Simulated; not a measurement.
# Ba3MgF8: the cell at several levels of theory

Cell and atoms of Ba3MgF8 built on the fluorite host prototype are relaxed in turn with PBE, r2SCAN and PBEsol. This is a trial cell built on a prototype, not taken from a measured structure, and it needn't be the compound's ground state.

Program: an electronic-structure code. PAW datasets, plane waves, zero pressure. All values are calculated for a non-magnetic cell, which may be hypothetical.

## 1. Starting point

This is the cell as the run starts from it, not yet at rest; its lengths are not the crystal's.

The symmetry is Cmmm (No. 65, orthorhombic); conventional cell a = 8.237 Å, b = 11.649 Å, c = 4.119 Å, 16.47 Å³ an atom. Near Ba stand 8 F at 2.52 Å; near F stand 2 Mg at 2.52 Å and 2 Ba at 2.52 Å; near F stand 4 Ba at 2.52 Å; near F stand 3 Ba at 2.52 Å and 1 Mg at 2.52 Å.

The structure in full:

```
CELL_PARAMETERS angstrom
4.11851 -5.82445 0.00000
4.11851 5.82445 0.00000
0.00000 0.00000 4.11851
ATOMIC_POSITIONS crystal
Ba 0.00000 0.00000 0.00000
F 0.37500 0.62500 0.50000
F 0.12500 0.87500 0.50000
Ba 0.50000 0.00000 0.50000
F 0.87500 0.62500 0.00000
F 0.62500 0.87500 0.00000
Ba 0.00000 0.50000 0.50000
F 0.37500 0.12500 0.00000
F 0.12500 0.37500 0.00000
Mg 0.50000 0.50000 0.00000
F 0.87500 0.12500 0.50000
F 0.62500 0.37500 0.50000
```

## 2. Relaxing with PBE

input.yaml

```yaml
crystal:
  lattice:
    - [4.11850766, -5.82444939, 0.0]
    - [4.11850766, 5.82444939, 0.0]
    - [0.0, 0.0, 4.11850766]
  atoms:
    - { symbol: Ba, position: [0.0, 0.0, 0.0] }
    - { symbol: F, position: [0.375, 0.625, 0.5] }
    - { symbol: F, position: [0.125, 0.875, 0.5] }
    - { symbol: Ba, position: [0.5, 0.0, 0.5] }
    - { symbol: F, position: [0.875, 0.625, 0.0] }
    - { symbol: F, position: [0.625, 0.875, 0.0] }
    - { symbol: Ba, position: [0.0, 0.5, 0.5] }
    - { symbol: F, position: [0.375, 0.125, 0.0] }
    - { symbol: F, position: [0.125, 0.375, 0.0] }
    - { symbol: Mg, position: [0.5, 0.5, 0.0] }
    - { symbol: F, position: [0.875, 0.125, 0.5] }
    - { symbol: F, position: [0.625, 0.375, 0.5] }
kpoints:
  mp_grid: { grid: [4, 4, 6] }
hamiltonian:
  xc: pbe
scf:
  occupations: { method: fermi_dirac, width: 0.02 }
relax:
  f_tol: 0.005
  cell: {}
```

Standard output:

```text
Engine: dft, x86_64-unknown-linux-gnu
Pseudopotentials: kind: paw
Pseudopotential: Ba, paw, valence charge 10, recommended cutoff 420 eV (normal), Ba.paw
Pseudopotential: F, paw, valence charge 7, recommended cutoff 420 eV (normal), F.paw
Pseudopotential: Mg, paw, valence charge 10, recommended cutoff 420 eV (normal), Mg.paw
Functional definition: PBE
  parameter kappa = 0.804
  parameter beta = 0.06672455060314922
  exchange = pbe_x(kappa = kappa, mu = beta*pi^2/3)
  correlation = pbe_c(beta = beta)
Crystal: 12 atoms, lattice volume = 197.590 Å³
Basis set: ecut = 420 eV, 3843 PW (Γ), exchange–correlation on 96×96×60 points (8 copies of the dense FFT grid, shifted against one another)
Bands: 60, of which v1, the nominal top of the filled ones, is band 48 counted from 1 (47 counted from 0)
Symmetry: 8 space group operations
Space group: Cmmm (ITA 65), of the structure as read, at distance tolerance 5.8e-5 Å
k-points: 28 of 96
Non-local potential: Ba, projectors of the file, l = 0: 3, l = 1: 2, l = 2: 2, l = 3: 2
Non-local potential: F, projectors of the file, l = 0: 2, l = 1: 2, l = 2: 1
Non-local potential: Mg, projectors of the file, l = 0: 3, l = 1: 2, l = 2: 1
PAW form: soft (Blöchl's): semilocal exchange-correlation on the pseudo side does not see the compensation charge
PAW one-centre angular grid: Ba, 194 points (default); XC on 64 Gauss nodes
PAW one-centre angular grid: F, 110 points (default); XC on 64 Gauss nodes
PAW one-centre angular grid: Mg, 110 points (default); XC on 64 Gauss nodes
Initial density: superposition of atomic densities (neutral atoms: chi_scale 0, normalization atom), corrected by the library's trained network
Initial wavefunctions: pseudopotential atomic-orbital guess
Functional: x = pbe(κ = 0.804, μ = 0.2195149727645171), c = pbe(β = 0.06672455060314922)
SCF iter   1: F=—  HF=-26259.172306 eV  |F-HF|=—  |Δ(HF+E_count)|=         —  Δρ=1.17e-3  dr2=6.30e-3  ethr=1.77e-3  ⟨swp⟩=8.4  Hψ=7566  notcnv=0  defer=26
preconditioner: auto → Resta (q_TF=auto, 2.419 Å⁻¹)  ε∞=3.2  [insulator: Δε(μ)=5.163 eV  Ē_g=16.611 eV  σ=0.020 eV  W_gap=1.00  n_scr=56 (ndim 8)  ℏωp=24.8 eV  f_vac=0.116  D(μ)=0.00/eV (n_scr^D=0)  ε∞_Penn≈3.2]
SCF iter   2: F=—  HF=-26259.172287 eV  |F-HF|=—  |Δ(HF+E_count)|=   1.86e-5  Δρ=6.87e-4  dr2=1.99e-3  ethr=6.56e-6  ⟨swp⟩=2.3  Hψ=3428  notcnv=0  defer=194
SCF iter   3: F=—  HF=-26259.172779 eV  |F-HF|=—  |Δ(HF+E_count)|=   4.91e-4  Δρ=7.25e-4  dr2=7.61e-4  ethr=2.07e-6  ⟨swp⟩=2.2  Hψ=2469  notcnv=0  defer=194
SCF iter   4: F=—  HF=-26259.172734 eV  |F-HF|=—  |Δ(HF+E_count)|=   4.45e-5  Δρ=1.23e-4  dr2=3.65e-5  ethr=7.92e-7  ⟨swp⟩=2.2  Hψ=2458  notcnv=0  defer=194
SCF iter   5: F=—  HF=-26259.171936 eV  |F-HF|=—  |Δ(HF+E_count)|=   7.98e-4  Δρ=4.82e-5  dr2=3.51e-6  ethr=3.80e-8  ⟨swp⟩=2.0  Hψ=3029  notcnv=0  defer=196
SCF iter   6: F=—  HF=-26259.171937 eV  |F-HF|=—  |Δ(HF+E_count)|=   7.59e-7  Δρ=1.72e-5  dr2=4.34e-7  ethr=3.66e-9  ⟨swp⟩=2.0  Hψ=2809  notcnv=0  defer=196
SCF iter   7: F=—  HF=-26259.171937 eV  |F-HF|=—  |Δ(HF+E_count)|=   1.35e-7  Δρ=1.14e-5  dr2=1.85e-7  ethr=1.04e-10  ⟨swp⟩=5.2  Hψ=6499  notcnv=0
SCF iter   8: F=-26259.171937 eV  HF=-26259.171937 eV  |F-HF|=5.29e-9  |Δ(HF+E_count)|=   1.47e-9  Δρ=1.62e-6  dr2=5.88e-9  ethr=1.04e-10  ⟨swp⟩=4.0  Hψ=5791  notcnv=0
SCF 1 converged in 8 iterations: F = -26259.171937 eV  dr2 = 5.88e-9
relax step   1: F+E_penalty+E_count = -26259.17193691 eV  Δ(F+E_penalty+E_count) = +0.000e0 eV  max|allowed force component| = 1.787e0 eV/Å  Δτ_max = 0.0000 Å  P = +9.426 GPa  Ω = 197.590 Å³  (8 SCF iters, dr2 threshold 1.00e-7 eV, accepted)
[... from here on, the SCF cycles and remarks between the steps are left out ...]
relax step   2: F+E_penalty+E_count = -26260.59838242 eV  Δ(F+E_penalty+E_count) = -1.426e0 eV  max|allowed force component| = 4.970e-1 eV/Å  Δτ_max = 0.1950 Å  P = -1.416 GPa  Ω = 217.107 Å³  energy of the carried Pulay correction = -5.445e-2 eV  (8 SCF iters, dr2 threshold 1.20e-6 eV, accepted)
relax step   3: F+E_penalty+E_count = -26260.79735638 eV  Δ(F+E_penalty+E_count) = -1.990e-1 eV  max|allowed force component| = 2.029e-1 eV/Å  Δτ_max = 0.1285 Å  P = -0.227 GPa  Ω = 211.356 Å³  energy of the carried Pulay correction = -3.894e-2 eV  (7 SCF iters, dr2 threshold 1.20e-6 eV, accepted)
relax step   4: F+E_penalty+E_count = -26260.85169417 eV  Δ(F+E_penalty+E_count) = -5.434e-2 eV  max|allowed force component| = 2.021e-1 eV/Å  Δτ_max = 0.0422 Å  P = +0.212 GPa  Ω = 210.274 Å³  energy of the carried Pulay correction = -3.598e-2 eV  (6 SCF iters, dr2 threshold 1.20e-6 eV, accepted)
relax step   5: F+E_penalty+E_count = -26260.87654116 eV  Δ(F+E_penalty+E_count) = -2.485e-2 eV  max|allowed force component| = 6.321e-2 eV/Å  Δτ_max = 0.0405 Å  P = +0.271 GPa  Ω = 210.393 Å³  energy of the carried Pulay correction = -3.630e-2 eV  (6 SCF iters, dr2 threshold 1.20e-6 eV, accepted)
relax step   6: F+E_penalty+E_count = -26260.87776204 eV  Δ(F+E_penalty+E_count) = -1.221e-3 eV  max|allowed force component| = 1.290e-2 eV/Å  Δτ_max = 0.0133 Å  P = +0.037 GPa  Ω = 211.163 Å³  energy of the carried Pulay correction = -3.841e-2 eV  (5 SCF iters, dr2 threshold 3.81e-7 eV, accepted)
relax step   7: F+E_penalty+E_count = -26260.87757608 eV  Δ(F+E_penalty+E_count) = +1.860e-4 eV  max|allowed force component| = 4.024e-3 eV/Å  Δτ_max = 0.0027 Å  P = +0.009 GPa  Ω = 211.260 Å³  energy of the carried Pulay correction = -3.868e-2 eV  (6 SCF iters, dr2 threshold 1.45e-8 eV, accepted)
relax step   8: F+E_penalty+E_count = -26260.95288023 eV  Δ(F+E_penalty+E_count) = -7.530e-2 eV  max|allowed force component| = 3.135e-3 eV/Å  Δτ_max = 0.0000 Å  P = +0.663 GPa  Ω = 211.260 Å³  stress off target by 1.10e0 GPa  SCF on the basis re-selected at this cell (its energy is not comparable with the rows above)  (8 SCF iters)
relax step   9: F+E_penalty+E_count = -26260.95672251 eV  Δ(F+E_penalty+E_count) = -3.842e-3 eV  max|allowed force component| = 5.862e-3 eV/Å  Δτ_max = 0.0120 Å  P = +0.104 GPa  Ω = 213.397 Å³  energy of the carried Pulay correction = -6.196e-3 eV  (6 SCF iters, dr2 threshold 1.20e-6 eV, accepted)
relax step  10: F+E_penalty+E_count = -26260.95493704 eV  Δ(F+E_penalty+E_count) = +1.785e-3 eV  max|allowed force component| = 1.071e-3 eV/Å  Δτ_max = 0.0044 Å  P = -0.051 GPa  Ω = 214.076 Å³  energy of the carried Pulay correction = -8.281e-3 eV  (6 SCF iters, dr2 threshold 9.83e-8 eV, accepted)
relax step  11: F+E_penalty+E_count = -26260.95570530 eV  Δ(F+E_penalty+E_count) = -7.683e-4 eV  max|allowed force component| = 1.890e-3 eV/Å  Δτ_max = 0.0014 Å  P = +0.002 GPa  Ω = 213.855 Å³  energy of the carried Pulay correction = -7.595e-3 eV  (6 SCF iters, dr2 threshold 2.40e-8 eV, accepted)
relax step  12: F+E_penalty+E_count = -26260.96464526 eV  Δ(F+E_penalty+E_count) = -8.940e-3 eV  max|allowed force component| = 1.755e-3 eV/Å  Δτ_max = 0.0000 Å  P = +0.030 GPa  Ω = 213.855 Å³  stress off target by 1.21e-1 GPa  SCF on the basis re-selected at this cell (its energy is not comparable with the rows above)  (6 SCF iters)
relax step  13: F+E_penalty+E_count = -26260.96433705 eV  Δ(F+E_penalty+E_count) = +3.082e-4 eV  max|allowed force component| = 2.325e-3 eV/Å  Δτ_max = 0.0023 Å  P = -0.003 GPa  Ω = 214.041 Å³  energy of the carried Pulay correction = -5.103e-4 eV  (6 SCF iters, dr2 threshold 3.64e-8 eV, accepted)
relax step  14: F+E_penalty+E_count = -26260.96473071 eV  Δ(F+E_penalty+E_count) = -3.937e-4 eV  max|allowed force component| = 2.322e-3 eV/Å  Δτ_max = 0.0000 Å  P = -0.002 GPa  Ω = 214.041 Å³  stress off target by 3.51e-2 GPa  SCF on the basis re-selected at this cell (its energy is not comparable with the rows above)  (6 SCF iters)
basis re-selected at this cell: Δ(F+E_penalty+E_count) = -3.937e-4 eV, ΔP = +0.001 GPa vs the last step (what re-selecting the basis moved, of the pressure what is left beyond the Pulay correction that the steps carried, after the strain that the cell walked since its last selection, with what the two solves' SCF thresholds leave and, on support functions, any second-order correction that the steps lacked; it is no measure of the basis error at this ecutwfc). This SCF's stress stands 3.51e-2 GPa from its target on what of the cell is left free (relax.cell.stress_tol is 5.00e-2 GPa) and its largest allowed force component is 2.32e-3 eV/Å (relax.f_tol is 5.00e-3 eV/Å): within both
SCF converged after 6 iterations
Free energy (F): -26260.964731 eV
Harris-Foulkes:  -26260.964731 eV  (|F-HF|=1.82e-11)
Internal energy: -26260.964731 eV  (E = F + TS)
E sigma→0 (E₀):  -26260.964731 eV
Fermi energy:    6.601253 eV
--- Per-component energies (eV) ---
  E_band       = -713.099866
  E_kinetic    = 2241.523559
  E_local      = -7611.831148  (includes V_loc(G=0)·N_el)
  E_nonlocal   = 852.251685
  E_hartree    = 2871.380262
  E_xc         = -1179.634560
  E_vxc        = -1272.467495  (∫ρ·V_xc dr)
  E_paw        = -17574.364210  (= ΣΔE_a)
  E_vpaw       = -665.353430  (= ΣTr[D̂ρ^β])
  E_aug_tail   = 0.016457  (compensation charges beyond the density's cutoff)
  E_ewald      = -5860.306777
  E_smearing   = -0.000000  (= −TS)
  E_closure    = 0.000000  (closes the sum)
  Σ components = -26260.964731   (vs F -26260.964731, Δ=0.00e0)
--- Forces (eV/Å), atoms counted from 1 ---
  atom   1  Ba     0.00000000     0.00000000     0.00000000
  atom   2  F      0.00000000    -0.00232170     0.00000000
  atom   3  F     -0.00000000     0.00074220     0.00000000
  atom   4  Ba     0.00000000     0.00000000     0.00000000
  atom   5  F     -0.00174211     0.00137527     0.00000000
  atom   6  F     -0.00174211    -0.00137527     0.00000000
  atom   7  Ba     0.00000000    -0.00000000     0.00000000
  atom   8  F      0.00174211     0.00137527     0.00000000
  atom   9  F      0.00174211    -0.00137527     0.00000000
  atom  10  Mg     0.00000000    -0.00000000     0.00000000
  atom  11  F      0.00000000    -0.00074220     0.00000000
  atom  12  F     -0.00000000     0.00232170     0.00000000
  max |Σ_I F_I| component: 2.17e-18 eV/Å
--- Stress (GPa, compression-positive) ---
       -0.035143       0.000000      -0.000000
        0.000000       0.009868      -0.000000
       -0.000000      -0.000000       0.020304
  P = ⅓ Tr σ = -0.0017 GPa (-0.017 kbar)
--- Band table (eV; the first three rows and the last of 28) ---
  k-point 0: bands = ["-69.0599", "-35.8427", "-35.8077", "-35.7879", "-20.3637", "-19.8632", "-19.7602", "-17.0807", "-16.8572", "-16.2572", "-16.1781", "-16.1366", "-16.0268", "-15.2584", "-15.1881", "-5.6607", "-5.5550", "-5.4289", "-5.1699", "-5.0869", "-5.0105", "-4.9941", "-4.8268", "-4.6618", "0.7164", "0.9036", "1.0585", "1.1293", "1.7062", "1.7818", "1.9052", "1.9908", "2.0043", "2.0562", "2.0984", "2.1027", "2.1365", "2.2420", "2.4709", "2.5524", "2.6315", "2.8074", "2.9463", "3.1652", "3.5045", "3.6319", "3.6512", "3.9621", "9.1808", "10.5330", "11.6731", "11.8460", "11.8804", "11.8883", "12.0574", "12.4366", "12.6542", "12.8078", "13.1236", "13.6093"]
[... 3 lines left out ...]
--- Relaxed structure (11 steps of the walk, 11 accepted, 3 SCFs on fresh bases) ---
  F+E_penalty+E_count = -26260.96473071 eV   max|allowed force component| = 2.322e-3 eV/Å   (the final SCF, on the basis selected at the relaxed cell)
  cell:  # Å, volume = 214.0413 Å³
    - [4.081071863611457, -5.9505179988358545, 0.0]
    - [4.081071863611457, 5.9505179988358545, 0.0]
    - [0.0, 0.0, 4.4069551764517]
  atoms:
    - { symbol: Ba, position: [-7.122317029355206e-20, 6.683564993427421e-20, 0.0] }
    - { symbol: F, position: [0.38739627707694224, 0.6126037229230578, 0.49999999999999994] }
    - { symbol: F, position: [0.11908065291792425, 0.8809193470820758, 0.49999999999999994] }
    - { symbol: Ba, position: [0.5, -5.551115123125783e-17, 0.49999999999999994] }
    - { symbol: F, position: [0.8226894735652315, 0.5949897883097139, 0.0] }
    - { symbol: F, position: [0.5949897883097139, 0.8226894735652315, 0.0] }
    - { symbol: Ba, position: [-5.551115123125783e-17, 0.5, 0.49999999999999994] }
    - { symbol: F, position: [0.4050102116902861, 0.1773105264347687, 0.0] }
    - { symbol: F, position: [0.1773105264347687, 0.4050102116902861, 0.0] }
    - { symbol: Mg, position: [0.5, 0.5, 0.0] }
    - { symbol: F, position: [0.8809193470820758, 0.11908065291792425, 0.49999999999999994] }
    - { symbol: F, position: [0.6126037229230578, 0.38739627707694224, 0.49999999999999994] }
```

It took 16 s on 1 × NVIDIA H100 80GB HBM3 with 2 threads of AMD EPYC 7R13 (Zen 3), shared host; peak host memory 1.3 GiB.

The steps:

```
step  energy change (meV/atom)  largest force (eV/Å)  pressure (GPa)  volume (Å³/atom)
   1                       0.0                1.7867            9.43            16.466
   2                    -118.9                0.4970           -1.42            18.092
   3                    -135.5                0.2029           -0.23            17.613
   4                    -140.0                0.2021            0.21            17.523
   5                    -142.1                0.0632            0.27            17.533
   6                    -142.2                0.0129            0.04            17.597
   7                    -142.1                0.0040            0.01            17.605
   8                    -148.4                0.0031            0.66            17.605
   9                    -148.7                0.0059            0.10            17.783
  10                    -148.6                0.0011           -0.05            17.840
  11                    -148.6                0.0019            0.00            17.821
  12                    -149.4                0.0018            0.03            17.821
  13                    -149.4                0.0023            0.00            17.837
  14                    -149.4                0.0023            0.00            17.837
```

Steps 8, 12 solve the same cell on a plane-wave basis chosen anew, so the energy can jump there without a move.

The table lists every geometry solved, with passes on a fresh basis, whose energies don't compare exactly with the rows above.

|  | before | after | change |
| --- | --- | --- | --- |
| a (Å) | 8.237 | 8.162 | -0.91 % |
| b (Å) | 11.649 | 11.901 | +2.16 % |
| c (Å) | 4.119 | 4.407 | +7.00 % |
| volume (Å³/atom) | 16.466 | 17.837 | +8.33 % |
| shortest distance (Å) | 2.522 | 2.177 | -13.66 % |
| space group | Cmmm | Cmmm | same |

(Part 1 of 3 ends here.)
